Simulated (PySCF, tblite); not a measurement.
# C5H9AsO: geometry, infrared bands and NMR shifts

What infrared bands and NMR shifts should C5H9AsO (`CC(=O)C1C[AsH]C1`) show?

The runs use tblite 0.8.0 and PySCF 2.14.0, with density-fitted response routines of our own; the level of theory stands in each step. All values are computed, except where a source is named. Atoms count from 0, in the outputs and in this text.

## (1) The starting structure

16 atoms, charge 0, multiplicity 1; geometry from: force field or distance geometry start.

Bonds of the start (Å): C0–C1 1.52, C1–O2 1.21, C1–C3 1.48, C3–C4 1.49, C4–As5 1.98, As5–C6 1.95, C6–C3 1.51, C0–H7 1.10, C0–H8 1.13, C0–H9 1.11, C3–H10 1.12, C4–H11 1.13, C4–H12 1.11, As5–H13 1.58, C6–H14 1.11, C6–H15 1.11.

## (2) Geometry optimisation with GFN2-xTB

What the job is given:

```
{"job": {"kind": "relax", "xc": "GFN2-xTB", "basis": "xTB"}, "charge": 0, "multiplicity": 1}
C      2.187000    -0.080600     0.236200
C      0.905700     0.468900    -0.376800
O      0.872300     1.605700    -0.781500
C     -0.240900    -0.469800    -0.420000
C     -1.510900     0.048900    -1.003900
As    -2.033300     0.987700     0.655800
C     -0.940500    -0.603500     0.912900
H      2.405800     0.412100     1.198100
H      2.130200    -1.199200     0.355300
H      2.959500     0.101800    -0.538500
H     -0.008600    -1.500800    -0.783500
H     -2.301400    -0.730600    -1.208400
H     -1.398100     0.754100    -1.853600
H     -1.260400     2.363800     0.687600
H     -0.240500    -0.605000     1.773000
H     -1.533600    -1.544600     0.938500
```

Run with:

```bash
OMP_NUM_THREADS=1 python probes_run.py task.json out
```

This one command runs all jobs of the session in turn.

**Question.** This job is followed by: GFN2-xTB harmonic vibrations, gas phase; GIAO PBE0/pcSseg-1 NMR shielding, non-relativistic, gas phase. Predict these results of the whole session: strongest single infrared mode (GFN2-xTB); zero-point energy (GFN2-xTB); ¹³C shifts against TMS (PBE0/pcSseg-1, means over atoms taken as alike); ¹H shifts against TMS (PBE0/pcSseg-1, means over atoms taken as alike); ¹⁷O shifts against H2O (PBE0/pcSseg-1); ⁷⁵As shifts against AsH3 (PBE0/pcSseg-1).

**Answer**, as computed:

| quantity | value |
| --- | --- |
| strongest single infrared mode (GFN2-xTB) | 1970 cm⁻¹, 560 km/mol |
| zero-point energy (GFN2-xTB) | 78.1 kcal/mol |
| ¹³C shifts against TMS (PBE0/pcSseg-1, means over atoms taken as alike) | 213.9, 53.9, 30.3, 19.2 ppm |
| ¹H shifts against TMS (PBE0/pcSseg-1, means over atoms taken as alike) | 5.63, 3.60, 2.19, 2.19, 1.67 ppm |
| ¹⁷O shifts against H2O (PBE0/pcSseg-1) | 641.8 ppm |
| ⁷⁵As shifts against AsH3 (PBE0/pcSseg-1) | 543 ppm |

In words: The optimisation took 133 steps and gained 0.958 eV; among the close pairs (by a distance rule), As5–H13 changed most, from 1.579 to 1.498 Å. No mode is imaginary among the 42: a minimum at this level. The strongest single mode, at 1970 cm⁻¹, moves mainly H13. GFN2-xTB is a fitted tight-binding method: band positions and strengths are rough. Its intensities can rank the bands wrongly. The most deshielded carbon is C1 (ketone carbonyl carbon), at 213.9 ppm: the double bond to the heteroatom, with no lone-pair donor beside it, deshields it most. At PBE0/pcSseg-1: The largest span, 1211 ppm, is at O2, where the paramagnetic term is -707 ppm. Spin-orbit coupling is left out, which matters for shieldings and couplings at and beside the heavy atoms.

Wall-clock, with 16 atoms in the input: PBE0/pcSseg-1 NMR shielding in PySCF, 31 s, on one thread of Arm Neoverse V2. The hosts were shared with other jobs.
